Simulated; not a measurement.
# A bilayer of two NbSeS sheets of the 1H type: two sheets slid over each other, part 4 of 4

Aim: map the energy of a bilayer of two NbSeS sheets of the 1H type (6 atoms in the cell) over two coordinates, and find its wells, ridges and stiffness.

DFT PBE+D3(BJ), scalar-relativistic, plane waves, PAW.

## 14. Point (3/6, 2/6) of the map's two axes

input.yaml

```yaml
crystal:
  lattice:
    - [3.3773691119, 0.0, 0.0]
    - [-1.688684556, 2.9248874489, 0.0]
    - [0.0, 0.0, 23.9854217908]
  atoms:
    - { symbol: Nb, position: [0.0, 0.0, 0.2599462327] }
    - { symbol: S, position: [0.3333333333, 0.6666666667, 0.3228090364] }
    - { symbol: Se, position: [0.3333333333, 0.6666666667, 0.1876139615] }
    - { symbol: Nb, position: [0.5, 0.3333333333, 0.5460663166] }
    - { symbol: S, position: [0.8333333333, 1.0, 0.6089291203] }
    - { symbol: Se, position: [0.8333333333, 1.0, 0.4737340454] }
basis:
  ecutwfc: 420
kpoints:
  mp_grid: { grid: [12, 12, 1] }
hamiltonian:
  xc: pbe
  dispersion: d3bj
scf:
  occupations: { method: gaussian, width: 0.1 }
output:
  forces: true
  eigenvalues: true
efield:
  axis: 3
  dipole_correction: true
  ramp_width: 0.04
```

The run is started by

```sh
> dft run input.yaml --threads 4 --pin off --max-ram 12288MiB --backend cpu --events-out ev --progress --plain --runs-dir out
```

What it wrote:

```text
Warning: RAYON_NUM_THREADS=4 ignored (pool sized by the plan → 4); use --threads N
Engine: dft, aarch64-unknown-linux-gnu
Pseudopotentials: kind: paw
Pseudopotential: Nb, paw, valence charge 13, recommended cutoff 420 eV (normal), Nb.paw
Pseudopotential: S, paw, valence charge 6, recommended cutoff 420 eV (normal), S.paw
Pseudopotential: Se, paw, valence charge 16, recommended cutoff 420 eV (normal), Se.paw
Functional definition: PBE
  parameter kappa = 0.804
  parameter beta = 0.06672455060314922
  exchange = pbe_x(kappa = kappa, mu = beta*pi^2/3)
  correlation = pbe_c(beta = beta)
Crystal: 6 atoms, lattice volume = 236.938 Å³
Basis set: ecut = 420 eV, 4677 PW (Γ), exchange–correlation on 48×48×324 points (8 copies of the dense FFT grid, shifted against one another)
Bands: 42, of which v1, the nominal top of the filled ones, is band 35 counted from 1 (34 counted from 0)
Symmetry: 1 space group operations
Space group: P1 (ITA 1), of the structure as read, at distance tolerance 6.2e-5 Å
k-points: 74 of 144 (time reversal used)
Non-local potential: Nb, projectors of the file, l = 0: 3, l = 1: 2, l = 2: 2, l = 3: 1
Non-local potential: S, projectors of the file, l = 0: 2, l = 1: 2, l = 2: 2
Non-local potential: Se, projectors of the file, l = 0: 2, l = 1: 2, l = 2: 3, l = 3: 1
PAW form: soft (Blöchl's): semilocal exchange-correlation on the pseudo side does not see the compensation charge
PAW one-centre angular grid: Nb, 590 points (default); XC on 64 Gauss nodes
PAW one-centre angular grid: S, 110 points (default); XC on 64 Gauss nodes
PAW one-centre angular grid: Se, 590 points (default); XC on 64 Gauss nodes
Initial density: superposition of atomic densities (neutral atoms: chi_scale 0, normalization atom), corrected by the library's trained network
Initial wavefunctions: pseudopotential atomic-orbital guess
Functional: x = pbe(κ = 0.804, μ = 0.2195149727645171), c = pbe(β = 0.06672455060314922)
SCF iter   1: F=—  HF=-21855.039936 eV  |F-HF|=—  |Δ(HF+E_count)|=         —  Δρ=1.51e-2  dr2=1.88e1  ethr=1.77e-3  p=-0.077 e·Å  D=-5.91e-2 V/Å  ΔV_dip=1.42 eV  dr2_dipole=1.18e1  V_vac-E_F(+/−)=5.86/4.45 eV  ⟨swp⟩=8.1  Hψ=13031  notcnv=0
efield: sawtooth ramp at fractional position 0.8783 (placed from the atoms, in the widest stretch of the axis that holds none; the zero of the levels goes with the place), width 0.0400; the density the first Hamiltonian is built on has a dipole p = -0.077 e·Å; the dipole correction subtracts the counter field D = -5.91e-2 V/Å, which shifts the + side's vacuum level by +1.42 eV against the − side's; the planar-averaged density in the ramp window peaks in size at 5.6e-5 e/Å³
preconditioner: auto → LDOS  [metal: Δε(μ)=0.070 eV  Ē_g=7.610 eV  σ=0.100 eV  W_gap=0.36  n_scr=46 (ndim 8)  ℏωp=14.1 eV  f_vac=0.461  D(μ)=4.07/eV (n_scr^D=12)  β→1.0]
SCF iter   2: F=—  HF=-21855.116494 eV  |F-HF|=—  |Δ(HF+E_count)|=   7.66e-2  Δρ=1.43e-2  dr2=1.53e1  ethr=1.77e-3  p=0.077 e·Å  D=5.91e-2 V/Å  ΔV_dip=-1.42 eV  dr2_dipole=1.07e1  V_vac-E_F(+/−)=5.58/7.00 eV  ⟨swp⟩=3.0  Hψ=4612  notcnv=0  defer=110
SCF iter   3: F=—  HF=-21854.824299 eV  |F-HF|=—  |Δ(HF+E_count)|=   2.92e-1  Δρ=5.88e-3  dr2=2.77e0  ethr=1.77e-3  p=0.026 e·Å  D=1.98e-2 V/Å  ΔV_dip=-0.48 eV  dr2_dipole=1.96e0  V_vac-E_F(+/−)=5.67/6.15 eV  ⟨swp⟩=2.4  Hψ=4077  notcnv=0  defer=109
SCF iter   4: F=—  HF=-21854.772990 eV  |F-HF|=—  |Δ(HF+E_count)|=   5.13e-2  Δρ=1.47e-3  dr2=9.12e-2  ethr=1.77e-3  p=-0.011 e·Å  D=-8.37e-3 V/Å  ΔV_dip=0.20 eV  dr2_dipole=3.44e-2  V_vac-E_F(+/−)=5.80/5.60 eV  ⟨swp⟩=1.3  Hψ=3791  notcnv=0  defer=111
SCF iter   5: F=—  HF=-21854.773042 eV  |F-HF|=—  |Δ(HF+E_count)|=   5.21e-5  Δρ=4.27e-4  dr2=1.22e-3  ethr=1.30e-4  p=-0.012 e·Å  D=-8.82e-3 V/Å  ΔV_dip=0.21 eV  dr2_dipole=2.91e-4  V_vac-E_F(+/−)=5.81/5.60 eV  ⟨swp⟩=1.1  Hψ=3060  notcnv=0  defer=134
SCF iter   6: F=—  HF=-21854.773079 eV  |F-HF|=—  |Δ(HF+E_count)|=   3.76e-5  Δρ=3.15e-4  dr2=3.85e-3  ethr=1.74e-6  p=-0.012 e·Å  D=-9.40e-3 V/Å  ΔV_dip=0.23 eV  dr2_dipole=1.41e-3  V_vac-E_F(+/−)=5.83/5.61 eV  ⟨swp⟩=2.2  Hψ=4290  notcnv=0  defer=134
SCF iter   7: F=—  HF=-21854.773035 eV  |F-HF|=—  |Δ(HF+E_count)|=   4.45e-5  Δρ=9.83e-5  dr2=3.46e-4  ethr=1.74e-6  p=-0.013 e·Å  D=-9.94e-3 V/Å  ΔV_dip=0.24 eV  dr2_dipole=1.50e-4  V_vac-E_F(+/−)=5.84/5.60 eV  ⟨swp⟩=1.0  Hψ=2958  notcnv=0  defer=134
SCF iter   8: F=—  HF=-21854.773037 eV  |F-HF|=—  |Δ(HF+E_count)|=   2.43e-6  Δρ=2.87e-5  dr2=2.27e-5  ethr=4.95e-7  p=-0.013 e·Å  D=-9.90e-3 V/Å  ΔV_dip=0.24 eV  dr2_dipole=5.57e-6  V_vac-E_F(+/−)=5.84/5.60 eV  ⟨swp⟩=1.0  Hψ=2959  notcnv=0  defer=134
SCF iter   9: F=—  HF=-21854.772972 eV  |F-HF|=—  |Δ(HF+E_count)|=   6.53e-5  Δρ=1.34e-5  dr2=3.20e-6  ethr=3.24e-8  p=-0.013 e·Å  D=-9.87e-3 V/Å  ΔV_dip=0.24 eV  dr2_dipole=1.94e-7  V_vac-E_F(+/−)=5.84/5.60 eV  ⟨swp⟩=1.2  Hψ=3108  notcnv=0  defer=132
SCF iter  10: F=-21854.772972 eV  HF=-21854.772972 eV  |F-HF|=2.93e-8  |Δ(HF+E_count)|=   3.51e-9  Δρ=3.47e-6  dr2=7.84e-8  ethr=1.43e-10  p=-0.013 e·Å  D=-9.81e-3 V/Å  ΔV_dip=0.24 eV  dr2_dipole=1.08e-8  V_vac-E_F(+/−)=5.84/5.60 eV  ⟨swp⟩=11.6  Hψ=15958  notcnv=0
SCF 1 converged in 10 iterations: F = -21854.772972 eV  dr2 = 7.84e-8
SCF converged after 10 iterations
Free energy (F): -21854.772972 eV
Harris-Foulkes:  -21854.772972 eV  (|F-HF|=2.93e-8)
Internal energy: -21854.743277 eV  (E = F + TS)
E sigma→0 (E₀):  -21854.758125 eV
Entropy (-TS):   -0.029695 eV (-4.949 meV/atom)
Fermi energy:    2.525442 eV
Dipole field:    D = -0.009683 V/Å  (p = -0.012679 e·Å, saw-weighted, corrected)
Work function:   Φ+ = 5.8353 eV   Φ− = 5.6031 eV
Levels:          The Fermi level and band energies are counted from a zero that moves with the ramp; work functions are not
--- Per-component energies (eV) ---
  E_band       = -1521.399614
  E_kinetic    = 1239.955298
  E_local      = -48401.879478  (includes V_loc(G=0)·N_el)
  E_nonlocal   = -897.224710
  E_hartree    = 23560.972632
  E_xc         = -754.672217
  E_vxc        = -798.358296  (∫ρ·V_xc dr)
  E_paw        = -11169.029171  (= ΣΔE_a)
  E_vpaw       = 214.478332  (= ΣTr[D̂ρ^β])
  E_aug_tail   = -0.001160  (compensation charges beyond the density's cutoff)
  E_efield     = 0.000061  (sawtooth field / dipole correction)
  E_vefield    = -0.285271  (∫n·V_field dr)
  E_ewald      = 14569.292676
  E_disp       = -2.157209  (pairwise vdW)
  E_smearing   = -0.029695  (= −TS)
  E_closure    = 0.000000  (closes the sum)
  Σ components = -21854.772972   (vs F -21854.772972, Δ=0.00e0)
--- Forces (eV/Å), atoms counted from 1 ---
  atom   1  Nb    -0.00352290     0.00139410     0.05163887
  atom   2  S     -0.00224001    -0.00590834     0.09297727
  atom   3  Se    -0.00020551     0.00013197     0.00256354
  atom   4  Nb     0.00045679     0.00225716    -0.07367259
  atom   5  S      0.00061094    -0.00007535     0.01706812
  atom   6  Se     0.00490039     0.00219986    -0.09058873
  max |Σ_I F_I| component: 1.35e-5 eV/Å
--- Band table (eV; the first three rows and the last of 74) ---
  k-point 0: bands = ["-52.4250", "-52.4173", "-44.4756", "-44.4755", "-44.4606", "-44.4606", "-44.4417", "-44.4417", "-44.4281", "-44.4245", "-44.4245", "-44.4101", "-28.5344", "-28.5256", "-28.3750", "-28.3747", "-28.3686", "-28.3681", "-11.1446", "-11.0968", "-10.0162", "-9.9404", "-2.6494", "-2.3756", "0.2018", "0.2024", "0.2084", "0.2090", "0.6960", "1.3244", "1.6822", "1.6852", "1.6905", "1.6935", "3.1910", "3.5203", "5.5274", "5.5401", "5.5462", "5.5563", "5.7280", "5.7459"]
  k-point 1: bands = ["-52.4230", "-52.4153", "-44.4755", "-44.4754", "-44.4606", "-44.4604", "-44.4417", "-44.4417", "-44.4280", "-44.4246", "-44.4245", "-44.4100", "-28.5295", "-28.5207", "-28.3977", "-28.3911", "-28.3798", "-28.3734", "-11.0589", "-11.0115", "-9.9825", "-9.9089", "-2.5436", "-2.2705", "-0.0718", "-0.0386", "0.2521", "0.2593", "0.6025", "1.0326", "1.5681", "1.5756", "1.6485", "1.7817", "3.1388", "3.3911", "5.3676", "5.3847", "5.5376", "5.6025", "5.6381", "5.6540"]
  k-point 2: bands = ["-52.4175", "-52.4099", "-44.4755", "-44.4748", "-44.4606", "-44.4599", "-44.4419", "-44.4418", "-44.4277", "-44.4247", "-44.4246", "-44.4097", "-28.5163", "-28.5075", "-28.4592", "-28.4526", "-28.3936", "-28.3872", "-10.8164", "-10.7703", "-9.8874", "-9.8205", "-2.2653", "-1.9984", "-0.6167", "-0.5725", "0.1941", "0.3303", "0.3402", "0.4315", "1.3673", "1.3766", "1.4984", "1.7395", "2.8994", "2.9950", "4.9777", "5.1395", "5.4238", "5.4454", "5.5292", "5.6361"]
  k-point 73: bands = ["-52.3952", "-52.3875", "-44.4753", "-44.4725", "-44.4604", "-44.4575", "-44.4424", "-44.4420", "-44.4265", "-44.4252", "-44.4249", "-44.4086", "-28.7045", "-28.6980", "-28.4610", "-28.4521", "-28.4496", "-28.4434", "-9.6415", "-9.6054", "-9.4221", "-9.3889", "-2.6547", "-2.6014", "-1.7280", "-1.6421", "-1.1100", "-0.9365", "-0.1995", "-0.1843", "0.9043", "1.1857", "1.7442", "1.7770", "2.3235", "2.3989", "5.3298", "5.3386", "5.6651", "5.7302", "6.3645", "6.6348"]
```

Run time: 17 s. Hardware: 4 threads of Arm Neoverse V1, shared host; peak memory 0.86 GiB.

From the log: work function 5.84 eV (top face), 5.60 eV (bottom face); dipole along +c -0.013 e·Å per cell.

## 15. The map

10 points were computed, 26 more follow by symmetry. Energies in meV/Å², from the lowest computed point:

```csv
"slide of the upper layer along the second cell vector, from Se6 above S2 ↓, slide of the upper layer along the first cell vector, from Se6 above S2 →",0/6,1/6,2/6,3/6,4/6,5/6
5/6,1.67,0.95,0.24,0.24,0.95,1.67
4/6,0.75,0.24,0.00,0.24,0.75,1.02
3/6,0.30,0.24,0.24,0.30,0.37,0.37
2/6,0.75,0.95,0.75,0.37,0.19,0.37
1/6,1.67,1.67,1.02,0.37,0.37,1.02
0/6,2.12,1.67,0.75,0.30,0.75,1.67
```

On the same grid, binding energy against the separate layers (meV/Å²):

```csv
"slide of the upper layer along the second cell vector, from Se6 above S2 ↓, slide of the upper layer along the first cell vector, from Se6 above S2 →",0/6,1/6,2/6,3/6,4/6,5/6
5/6,−23.52,−24.23,−24.94,−24.94,−24.23,−23.52
4/6,−24.43,−24.94,−25.18,−24.94,−24.43,−24.17
3/6,−24.88,−24.94,−24.94,−24.88,−24.81,−24.81
2/6,−24.43,−24.23,−24.43,−24.81,−25.00,−24.81
1/6,−23.52,−23.52,−24.17,−24.81,−24.81,−24.17
0/6,−23.06,−23.52,−24.43,−24.88,−24.43,−23.52
```

Energy (meV/Å²) at eleven even steps along the easiest path on the interpolated surface, from (2/6, 4/6) of the map's two axes: 0.00, 0.02, 0.09, 0.18, 0.25, 0.30, 0.32, 0.30, 0.26, 0.21, 0.19.

## 16. Results

The summary covers parts 1 to 4.

| quantity | value |
| --- | --- |
| lowest point | (2/6, 4/6) of the map's two axes |
| highest computed point | (0/6, 0/6) of the map's two axes, 2.12 meV/Å² above the lowest |
| lowest point against the two layers apart | -0.249 eV |
| binding energy against the separate layers (meV/Å²) | −25.18 at (2/6, 4/6) of the map's two axes to −23.06 at (0/6, 0/6) of the map's two axes; −25.18 at the lowest point |
| time for all points | 2 min on 4 threads, shared host |
| step 4, run with basis.precision f64, occupations.method tetrahedron, eigensolver.kind davidson, width left out (against step 3) | +0.2 meV/atom |
| step 9, run with total_charge 10 (against step 8) | refused |
| step 13, run with ecutwfc 250 eV (against step 12) | +278.7 meV/atom; the largest force goes from 0.09 to 0.18 eV/Å |

The lowest computed point is at (2/6, 4/6) of the map's two axes. A higher local minimum lies near (4/6, 2/6) of the map's two axes (0.19 meV/Å² above the lowest at that grid point). The highest computed point, (0/6, 0/6) of the map's two axes, lies 2.12 meV/Å² above the lowest. On the interpolated surface the easiest way out of the lowest well to the well at (4/6, 2/6) of the map's two axes passes a barrier of about 0.32 meV/Å².
